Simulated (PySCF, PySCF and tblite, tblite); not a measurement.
# C6H8F2O: conformers and averaged spectra

Aim: find the conformers of C6H8F2O (`COC1CC(F)=C(F)C1`), weigh them, and average their properties.

Programs: PySCF 2.14.0 with density-fitted response routines of our own, and tblite 0.8.0. All values are computed, except where a source is named. Atoms count from 0 throughout.

## 1. The starting structure

17 atoms, charge 0, multiplicity 1; geometry from: MMFF94s geometry.

Bonds of the start (Å): C0–H10 1.09, C0–H11 1.10, C0–H9 1.09, C0–O1 1.44, C2–C3 1.53, C2–C8 1.55, C2–H12 1.10, C3–C4 1.48, C3–H13 1.10, C3–H14 1.09, C4–C6 1.34, C4–F5 1.34, C6–C8 1.48, C6–F7 1.34, C8–H15 1.09, C8–H16 1.09, O1–C2 1.42.

## 2. GFN2-xTB relaxation, conformer 1

What the job is given:

```
{"job": {"xc": "GFN2-xTB", "basis": "xTB", "kind": "relax"}, "charge": 0, "multiplicity": 1}
C      2.457800    -0.489400    -0.559500
O      1.128100    -0.524600    -1.106300
C      0.230300     0.320600    -0.399200
C     -0.192400    -0.253500     0.954700
C     -1.664200    -0.068400     0.986100
F     -2.434300    -0.248200     2.063900
C     -2.138400     0.319000    -0.205700
F     -3.432100     0.568400    -0.430300
C     -1.069900     0.447800    -1.227000
H      2.851100     0.526400    -0.617800
H      3.079600    -1.153800    -1.153100
H      2.455700    -0.835100     0.480700
H      0.662600     1.321700    -0.268800
H      0.290200     0.289300     1.776700
H      0.058800    -1.312900     1.061100
H     -1.127800     1.429100    -1.707000
H     -1.162300    -0.324500    -1.989200
```

The run is started by

```sh
> OMP_NUM_THREADS=1 python ens_run.py task.json out
```

One launch serves the whole session.

Output:

```text
step      E/eV     max force
  0    -828.01450    1.377
  1    -828.05661    1.395
  2    -828.07676    0.367
  3    -828.08567    0.308
  4    -828.10344    0.237
  5    -828.10811    0.199
  6    -828.11194    0.133
  7    -828.11440    0.116
  8    -828.11634    0.111
  9    -828.11745    0.083
 10    -828.11820    0.073
 11    -828.11881    0.071
 12    -828.11938    0.056
 13    -828.11983    0.043
 14    -828.12017    0.043
 15    -828.12051    0.049
 16    -828.12088    0.058
 17    -828.12123    0.042
 18    -828.12150    0.036
 19    -828.12150    0.036
 20    -828.12160    0.033
 21    -828.12181    0.039
 22    -828.12186    0.028
 23    -828.12194    0.034
 24    -828.12210    0.032
 25    -828.12216    0.032
 26    -828.12227    0.023
 27    -828.12234    0.020
 28    -828.12243    0.028
 29    -828.12250    0.030
 30    -828.12258    0.024
 31    -828.12264    0.018
 32    -828.12271    0.021
 33    -828.12276    0.023
 34    -828.12281    0.023
 35    -828.12286    0.018
 36    -828.12290    0.020
 37    -828.12296    0.022
 38    -828.12301    0.020
 39    -828.12307    0.018
 40    -828.12311    0.019
 41    -828.12315    0.019
 42    -828.12318    0.013
 43    -828.12320    0.013
 44    -828.12323    0.017
 45    -828.12327    0.019
 46    -828.12330    0.015
 47    -828.12335    0.015
 48    -828.12339    0.019
 49    -828.12343    0.020
 50    -828.12347    0.016
 51    -828.12350    0.013
 52    -828.12353    0.016
 53    -828.12357    0.016
 54    -828.12360    0.015
 55    -828.12363    0.012
 56    -828.12366    0.010
 57    -828.12367    0.011
 58    -828.12368    0.011
 59    -828.12370    0.009
 60    -828.12371    0.007
 61    -828.12372    0.008
 62    -828.12373    0.008
 63    -828.12374    0.009
 64    -828.12376    0.012
 65    -828.12380    0.017
 66    -828.12384    0.015
 67    -828.12389    0.017
 68    -828.12394    0.019
 69    -828.12399    0.018
 70    -828.12404    0.017
 71    -828.12411    0.020
 72    -828.12418    0.019
 73    -828.12423    0.018
 74    -828.12428    0.018
 75    -828.12433    0.015
 76    -828.12437    0.014
 77    -828.12440    0.010
 78    -828.12442    0.009
 79    -828.12443    0.007
 80    -828.12444    0.008
 81    -828.12445    0.007
 82    -828.12446    0.006
 83    -828.12446    0.006
 84    -828.12447    0.005
 85    -828.12447    0.003
```

Gain 0.110 eV; displacement 0.10 Å root mean square.

GFN2-xTB relaxation, conformer 2:

What the job is given:

```
{"job": {"xc": "GFN2-xTB", "basis": "xTB", "kind": "relax"}, "charge": 0, "multiplicity": 1}
C     -1.861600    -0.255000    -1.003800
O     -1.658900    -0.054700     0.378900
C     -0.288700     0.100500     0.828500
C      0.401600     1.342300     0.207100
C      1.357900     0.710200    -0.732400
F      2.033800     1.399500    -1.673600
C      1.464800    -0.601300    -0.577500
F      2.267700    -1.381500    -1.315100
C      0.602900    -1.117000     0.525800
H     -2.951500    -0.359400    -1.157500
H     -1.391800    -1.167700    -1.361300
H     -1.534400     0.605800    -1.581800
H     -0.376000     0.236700     1.921300
H      0.968300     1.883500     0.976000
H     -0.293700     2.027900    -0.278100
H      1.220800    -1.362000     1.400700
H      0.031700    -1.995800     0.230200
```

Output:

```text
step      E/eV     max force
  0    -828.01551    1.304
  1    -828.06056    0.364
  2    -828.07537    0.323
  3    -828.09334    0.515
  4    -828.10597    0.394
  5    -828.11086    0.180
  6    -828.11337    0.154
  7    -828.11521    0.141
  8    -828.11648    0.087
  9    -828.11691    0.043
 10    -828.11728    0.063
 11    -828.11755    0.049
 12    -828.11770    0.034
 13    -828.11770    0.034
 14    -828.11775    0.025
 15    -828.11785    0.021
 16    -828.11789    0.024
 17    -828.11796    0.019
 18    -828.11802    0.021
 19    -828.11809    0.027
 20    -828.11818    0.026
 21    -828.11828    0.027
 22    -828.11838    0.022
 23    -828.11847    0.021
 24    -828.11853    0.018
 25    -828.11859    0.017
 26    -828.11864    0.016
 27    -828.11867    0.015
 28    -828.11870    0.011
 29    -828.11871    0.009
 30    -828.11873    0.010
 31    -828.11875    0.015
 32    -828.11879    0.021
 33    -828.11887    0.026
 34    -828.11898    0.030
 35    -828.11911    0.028
 36    -828.11925    0.027
 37    -828.11936    0.027
 38    -828.11946    0.024
 39    -828.11952    0.017
 40    -828.11958    0.019
 41    -828.11963    0.018
 42    -828.11968    0.017
 43    -828.11972    0.014
 44    -828.11974    0.008
 45    -828.11974    0.007
 46    -828.11975    0.005
 47    -828.11976    0.004
 48    -828.11976    0.003
```

Gain 0.104 eV; displacement 0.06 Å root mean square.

## 3. Shieldings, conformer 1: B97-2/pcSseg-1 in benzene

What the job is given:

```
{"job": {"xc": "B97-2", "basis": "pcSseg-1", "solvent": "benzene", "kind": "nmr", "pop": true}, "charge": 0, "multiplicity": 1}
C      2.415875    -0.534041    -0.581561
O      1.098593    -0.511939    -1.075289
C      0.236040     0.358889    -0.386692
C     -0.191158    -0.173875     1.008489
C     -1.682985    -0.075438     0.980340
F     -2.390784    -0.357627     2.083749
C     -2.149046     0.281501    -0.206287
F     -3.430440     0.441743    -0.562667
C     -1.062151     0.500654    -1.208629
H      2.858285     0.469477    -0.594708
H      2.979261    -1.187142    -1.244376
H      2.463303    -0.926355     0.440005
H      0.726444     1.338027    -0.271709
H      0.233850     0.402299     1.831568
H      0.116081    -1.216771     1.125156
H     -1.148423     1.472292    -1.694992
H     -1.079742    -0.269665    -1.983130
```

Output:

```text
coarse grid: 14736 points
cycle   1  E = -507.9273826802  dE =  1.347e+00  |g| = 7.813e-01  |ddm| = 3.733e+00
cycle   2  E = -507.8152996876  dE =  1.121e-01  |g| = 1.143e+00  |ddm| = 1.521e+00
cycle   3  E = -508.0275260777  dE = -2.122e-01  |g| = 1.087e-01  |ddm| = 9.906e-01
cycle   4  E = -508.0296573157  dE = -2.131e-03  |g| = 3.781e-02  |ddm| = 9.724e-02
cycle   5  E = -508.0299846240  dE = -3.273e-04  |g| = 7.115e-03  |ddm| = 3.331e-02
cycle   6  E = -508.0299931654  dE = -8.541e-06  |g| = 3.456e-03  |ddm| = 8.388e-03
cycle   7  E = -508.0299953981  dE = -2.233e-06  |g| = 7.052e-04  |ddm| = 3.125e-03
final grid: 144640 points
cycle   8  E = -508.0961658631  dE = -7.918e-05  |g| = 1.130e-02  |ddm| = 4.095e-02
cycle   9  E = -508.0961428335  dE =  2.303e-05  |g| = 1.661e-02  |ddm| = 1.813e-02
cycle  10  E = -508.0961834905  dE = -4.066e-05  |g| = 8.026e-04  |ddm| = 1.176e-02
cycle  11  E = -508.0961836286  dE = -1.381e-07  |g| = 2.061e-04  |ddm| = 8.607e-04
cycle  12  E = -508.0961836374  dE = -8.736e-09  |g| = 8.462e-05  |ddm| = 2.233e-04
cycle  13  E = -508.0961836388  dE = -1.454e-09  |g| = 1.720e-05  |ddm| = 7.584e-05
cycle  14  E = -508.0961836389  dE = -4.820e-11  |g| = 6.027e-06  |ddm| = 1.719e-05
converged SCF energy = -508.0961836389

GIAO shielding tensors (ppm)
atom      isotropic    diamagn.    paramagn.     s11        s22        s33       span
  0 C      127.805     244.490    -116.685     94.180    106.955    182.279     88.099
  1 O      281.811     397.567    -115.756    251.765    262.747    330.922     79.157
  2 C      112.311     247.752    -135.441     86.610     93.073    157.251     70.642
  3 C      148.468     251.748    -103.281    130.091    145.801    169.513     39.422
  4 C       44.038     254.977    -210.939    -25.327     65.238     92.203    117.529
  5 F      326.857     471.399    -144.542    241.837    303.533    435.203    193.366
  6 C       44.135     256.897    -212.762    -25.163     66.546     91.021    116.185
  7 F      327.916     470.515    -142.599    240.280    301.958    441.511    201.231
  8 C      146.937     250.069    -103.132    120.525    148.074    172.213     51.688
  9 H       28.667      29.100      -0.433     25.025     26.168     34.809      9.785
 10 H       28.014      28.136      -0.121     23.956     25.554     34.533     10.577
 11 H       28.335      30.058      -1.723     24.259     26.706     34.042      9.783
 12 H       27.746      32.772      -5.025     25.472     26.803     30.964      5.492
 13 H       29.005      31.171      -2.165     25.230     28.007     33.778      8.548
 14 H       29.029      31.568      -2.538     25.346     28.940     32.802      7.456
 15 H       28.822      29.582      -0.760     25.178     27.445     33.842      8.664
 16 H       29.006      30.369      -1.362     25.641     28.542     32.837      7.196
```

Run time: 92 s. Hardware: 1 thread of Intel Xeon at 2.50GHz, shared host; peak memory 0.95 GiB.

In short: HOMO -6.66 eV, LUMO 0.85 eV; dipole 3.57 D.

## 4. Single-point energy, conformer 1: B3LYP/def2-SVP in benzene

Changed since step 3:

```diff
@@ -1,2 +1,2 @@
-{"job": {"xc": "B97-2", "basis": "pcSseg-1", "solvent": "benzene", "kind": "nmr", "pop": true}, "charge": 0, "multiplicity": 1}
+{"job": {"xc": "B3LYP", "basis": "def2-SVP", "solvent": "benzene", "kind": "sp"}, "charge": 0, "multiplicity": 1}
 C      2.415875    -0.534041    -0.581561
```

Output:

```text
coarse grid: 14736 points
cycle   1  E = -507.7286083788  dE =  1.281e+00  |g| = 8.034e-01  |ddm| = 4.412e+00
cycle   2  E = -507.5913517593  dE =  1.373e-01  |g| = 1.203e+00  |ddm| = 2.558e+00
cycle   3  E = -507.8404263087  dE = -2.491e-01  |g| = 1.173e-01  |ddm| = 1.638e+00
cycle   4  E = -507.8430434702  dE = -2.617e-03  |g| = 4.082e-02  |ddm| = 1.398e-01
cycle   5  E = -507.8434418372  dE = -3.984e-04  |g| = 7.240e-03  |ddm| = 4.647e-02
cycle   6  E = -507.8434513852  dE = -9.548e-06  |g| = 3.488e-03  |ddm| = 1.209e-02
cycle   7  E = -507.8434539780  dE = -2.593e-06  |g| = 8.524e-04  |ddm| = 4.421e-03
final grid: 144640 points
cycle   8  E = -507.9323728818  dE = -4.632e-05  |g| = 7.657e-03  |ddm| = 4.247e-02
cycle   9  E = -507.9323586028  dE =  1.428e-05  |g| = 1.170e-02  |ddm| = 1.936e-02
cycle  10  E = -507.9323850004  dE = -2.640e-05  |g| = 9.718e-04  |ddm| = 1.292e-02
cycle  11  E = -507.9323852031  dE = -2.027e-07  |g| = 1.431e-04  |ddm| = 1.224e-03
cycle  12  E = -507.9323852070  dE = -3.907e-09  |g| = 6.623e-05  |ddm| = 2.394e-04
cycle  13  E = -507.9323852079  dE = -9.073e-10  |g| = 2.500e-05  |ddm| = 1.020e-04
converged SCF energy = -507.9323852079
```

It took 31 s on 1 thread of Intel Xeon at 2.50GHz, shared host; peak memory 0.65 GiB.

This run: HOMO -6.53 eV, LUMO 0.83 eV; dipole 3.26 D.

## 5. Shieldings, conformer 2: B97-2/pcSseg-1 in benzene

What the job is given:

```
{"job": {"xc": "B97-2", "basis": "pcSseg-1", "solvent": "benzene", "kind": "nmr", "pop": false}, "charge": 0, "multiplicity": 1}
C     -1.812252    -0.249885    -1.008046
O     -1.633770    -0.057986     0.378872
C     -0.316473     0.106875     0.842540
C      0.410190     1.327350     0.223491
C      1.330481     0.703175    -0.779177
F      1.947135     1.462321    -1.695814
C      1.435886    -0.607594    -0.612434
F      2.182874    -1.463860    -1.323525
C      0.604924    -1.099472     0.531900
H     -2.886231    -0.354846    -1.149402
H     -1.315075    -1.154946    -1.368746
H     -1.457304     0.603088    -1.593568
H     -0.451256     0.232844     1.919753
H      0.978345     1.869452     0.982206
H     -0.291314     2.028025    -0.230478
H      1.235500    -1.340549     1.390105
H      0.031341    -1.991962     0.279736
```

Output:

```text
coarse grid: 14736 points
cycle   1  E = -507.9241357739  dE =  1.349e+00  |g| = 7.822e-01  |ddm| = 3.707e+00
cycle   2  E = -507.8117508845  dE =  1.124e-01  |g| = 1.145e+00  |ddm| = 1.512e+00
cycle   3  E = -508.0239436522  dE = -2.122e-01  |g| = 1.136e-01  |ddm| = 9.945e-01
cycle   4  E = -508.0263106513  dE = -2.367e-03  |g| = 3.900e-02  |ddm| = 1.057e-01
cycle   5  E = -508.0266585867  dE = -3.479e-04  |g| = 6.773e-03  |ddm| = 3.612e-02
cycle   6  E = -508.0266668609  dE = -8.274e-06  |g| = 2.667e-03  |ddm| = 8.111e-03
final grid: 144640 points
cycle   7  E = -508.0931822087  dE = -8.932e-05  |g| = 9.220e-03  |ddm| = 4.378e-02
cycle   8  E = -508.0931670659  dE =  1.514e-05  |g| = 1.354e-02  |ddm| = 1.406e-02
cycle   9  E = -508.0931941078  dE = -2.704e-05  |g| = 6.611e-04  |ddm| = 9.327e-03
cycle  10  E = -508.0931941854  dE = -7.759e-08  |g| = 2.868e-04  |ddm| = 7.996e-04
cycle  11  E = -508.0931942046  dE = -1.916e-08  |g| = 6.621e-05  |ddm| = 2.838e-04
cycle  12  E = -508.0931942053  dE = -7.672e-10  |g| = 2.029e-05  |ddm| = 6.196e-05
converged SCF energy = -508.0931942053

GIAO shielding tensors (ppm)
atom      isotropic    diamagn.    paramagn.     s11        s22        s33       span
  0 C      135.368     246.003    -110.635    112.214    112.390    181.501     69.288
  1 O      286.309     395.332    -109.023    205.279    299.617    354.032    148.753
  2 C      115.494     245.094    -129.601     86.813    105.547    154.120     67.307
  3 C      150.913     252.340    -101.427    126.016    157.055    169.667     43.651
  4 C       42.635     255.322    -212.687    -25.299     66.766     86.437    111.737
  5 F      327.655     471.487    -143.832    240.837    299.743    442.383    201.546
  6 C       42.649     255.233    -212.584    -25.291     66.765     86.472    111.763
  7 F      327.696     471.548    -143.852    240.905    299.794    442.390    201.485
  8 C      150.931     252.251    -101.320    126.032    157.067    169.695     43.663
  9 H       28.254      28.516      -0.262     23.839     26.097     34.827     10.988
 10 H       28.598      30.660      -2.062     24.691     27.533     33.569      8.878
 11 H       28.599      30.635      -2.037     24.691     27.529     33.575      8.884
 12 H       27.402      30.879      -3.476     23.059     26.458     32.689      9.631
 13 H       28.880      29.832      -0.952     25.269     26.883     34.486      9.217
 14 H       29.192      31.018      -1.826     26.124     27.813     33.640      7.515
 15 H       28.880      29.864      -0.984     25.269     26.883     34.489      9.220
 16 H       29.191      31.064      -1.872     26.122     27.817     33.635      7.512
```

Run time: 79 s. Hardware: 1 thread of Intel Xeon at 2.50GHz, shared host; peak memory 1 GiB.

This run: HOMO -6.72 eV, LUMO 0.77 eV; dipole 1.58 D.

## 6. Single-point energy, conformer 2: B3LYP/def2-SVP in benzene

Changed since step 5:

```diff
@@ -1,2 +1,2 @@
-{"job": {"xc": "B97-2", "basis": "pcSseg-1", "solvent": "benzene", "kind": "nmr", "pop": false}, "charge": 0, "multiplicity": 1}
+{"job": {"xc": "B3LYP", "basis": "def2-SVP", "solvent": "benzene", "kind": "sp"}, "charge": 0, "multiplicity": 1}
 C     -1.812252    -0.249885    -1.008046
```

Output:

```text
coarse grid: 14736 points
cycle   1  E = -507.7249442235  dE =  1.283e+00  |g| = 8.050e-01  |ddm| = 4.473e+00
cycle   2  E = -507.5874793509  dE =  1.375e-01  |g| = 1.205e+00  |ddm| = 2.427e+00
cycle   3  E = -507.8364778393  dE = -2.490e-01  |g| = 1.227e-01  |ddm| = 1.584e+00
cycle   4  E = -507.8393849369  dE = -2.907e-03  |g| = 4.228e-02  |ddm| = 1.661e-01
cycle   5  E = -507.8398111885  dE = -4.263e-04  |g| = 6.958e-03  |ddm| = 5.507e-02
cycle   6  E = -507.8398209332  dE = -9.745e-06  |g| = 2.445e-03  |ddm| = 1.314e-02
final grid: 144640 points
cycle   7  E = -507.9289567715  dE = -5.248e-05  |g| = 8.302e-03  |ddm| = 4.755e-02
cycle   8  E = -507.9289408911  dE =  1.588e-05  |g| = 1.253e-02  |ddm| = 2.373e-02
cycle   9  E = -507.9289705094  dE = -2.962e-05  |g| = 1.035e-03  |ddm| = 1.566e-02
cycle  10  E = -507.9289707331  dE = -2.237e-07  |g| = 2.057e-04  |ddm| = 1.343e-03
cycle  11  E = -507.9289707420  dE = -8.956e-09  |g| = 4.700e-05  |ddm| = 3.092e-04
cycle  12  E = -507.9289707424  dE = -3.164e-10  |g| = 2.634e-05  |ddm| = 8.560e-05
converged SCF energy = -507.9289707424
```

Run time: 30 s. Hardware: 1 thread of Intel Xeon at 2.50GHz, shared host; peak memory 0.65 GiB.

This run: HOMO -6.60 eV, LUMO 0.73 eV; dipole 1.39 D.

## 7. Averages: properties at B97-2/pcSseg-1 in benzene

What the job is given:

```
{"job": {"study": "conf", "smiles": "COC1CC(F)=C(F)C1", "search": {"seed": 7696, "n_embed": 90, "ff_keep": 18, "window": 2.0, "nmax": 7, "temps": [220, 250, 298.15, 350, 500], "t_ref": 298.15, "order": 0.002, "w0": 0}, "level": {"nmr": {"xc": "B97-2", "basis": "pcSseg-1", "solvent": "benzene"}, "sp": {"xc": "B3LYP", "basis": "def2-SVP", "solvent": "benzene"}}, "kind": "conf"}, "charge": 0, "multiplicity": 1}
C      2.415875    -0.534041    -0.581561
O      1.098593    -0.511939    -1.075289
C      0.236040     0.358889    -0.386692
C     -0.191158    -0.173875     1.008489
C     -1.682985    -0.075438     0.980340
F     -2.390784    -0.357627     2.083749
C     -2.149046     0.281501    -0.206287
F     -3.430440     0.441743    -0.562667
C     -1.062151     0.500654    -1.208629
H      2.858285     0.469477    -0.594708
H      2.979261    -1.187142    -1.244376
H      2.463303    -0.926355     0.440005
H      0.726444     1.338027    -0.271709
H      0.233850     0.402299     1.831568
H      0.116081    -1.216771     1.125156
H     -1.148423     1.472292    -1.694992
H     -1.079742    -0.269665    -1.983130
```

Output:

```text
conformer  sym    E(xTB)   E(DFT)   G(298.15 K)  weight  dipole/D
    1     C1      0.000    0.000    0.000   0.9730    3.257
    2     Cs      0.109    0.899    2.124   0.0270    1.388

mean shielding (ppm) by class
class atoms           220 K      250 K   298.15 K      350 K      500 K
  0 C  0            127.917    127.953    128.009    128.065      128.2
  1 O  1            281.878    281.899    281.932    281.966    282.046
  2 C  2            112.358    112.373    112.397    112.421    112.477
  3 C  3,8           147.75    147.766     147.79    147.814    147.871
  4 C  4,6           44.065     44.058     44.047     44.037     44.011
  5 F  5,7          327.391    327.392    327.395    327.397    327.402
  6 H  9,10,11       28.341     28.342     28.343     28.344     28.347
  7 H  12            27.741      27.74     27.737     27.734     27.728
  8 H  13,15         28.913     28.913     28.913     28.912     28.912
  9 H  14,16          29.02     29.021     29.023     29.024     29.027
```

The search (ETKDG and KDG, MMFF94s, GFN2-xTB) embedded 90 structures, kept 3 distinct ones after the force field and 2 after xTB; 2 were carried on (window 2.0 kcal/mol at the search's own energies). Energies: B3LYP/def2-SVP in benzene with D3(BJ).

Conformer by conformer (298 K):

```
no.  group  mirror pair  ΔE xTB  ΔE DFT    ΔG  weight (%)  μ (D)  C0–O1–C2–C3 (°)     A, B, C (GHz)
  1     C1          yes    0.00    0.00  0.00        97.3   3.26              -74  3.08, 1.01, 0.79
  2     Cs           no    0.11    0.90  2.12         2.7   1.39               60  2.31, 1.30, 1.10
```

Energies in kcal/mol. ΔG holds xTB vibrations and rotation, symmetry numbers and mirror pairs.

Weights (%) by temperature:

```
no.  220 K  250 K  298 K  350 K  500 K
  1   98.5   98.0   97.3   96.6   94.8
  2    1.5    2.0    2.7    3.4    5.2
```

Other ways of weighting, at the same temperature:

```
                                  scheme    1   2  mean μ (D)
                         DFT free energy   97   3        3.21
            DFT energy, symmetry counted   90  10        3.07
                        DFT energy alone   82  18        2.92
            xTB energy, symmetry counted   71  29        2.71
                         xTB free energy   90  10        3.08
                   lowest conformer only  100   0        3.26
                           equal weights   50  50        2.32
conformers found from three starts alone  100   0        3.26
```

Shifts against references run at the same level (13C TMS 186.6, 1H TMS 31.81 ppm of shielding), by class of atoms, at 298 K:

```
       atoms                              environment      no. 1      no. 2    average
      C4, C6          fully substituted alkene carbon      142.5      143.9      142.5
          C2                       sp3 CH bonded to O       74.3       71.1       74.2
          C0                methyl carbon bonded to O       58.8       51.2       58.6
      C3, C8                          allylic sp3 CH2       38.9       35.7       38.8
         H12        hydrogen on an sp3 CH bonded to O       4.07       4.41       4.07
H9, H10, H11  hydrogen on a methyl carbon bonded to O       3.47       3.33       3.47
    H13, H15           hydrogen on an allylic sp3 CH2       2.90       2.93       2.90
    H14, H16           hydrogen on an allylic sp3 CH2       2.79       2.62       2.79
          O1                             ether oxygen  281.8 (σ)  286.3 (σ)  281.9 (σ)
      F5, F7                         vinylic fluorine  327.4 (σ)  327.7 (σ)  327.4 (σ)
```

Effective distances for nuclear Overhauser effects, ⟨r⁻⁶⟩^(−1/6) over all pairs of two classes (Å): H13···H14 1.98; H12···H13 2.36; H9···H12 2.67; H12···H14 2.96; H9···H14 3.16; H9···H13 3.68.

(Part 1 of 2 ends here.)
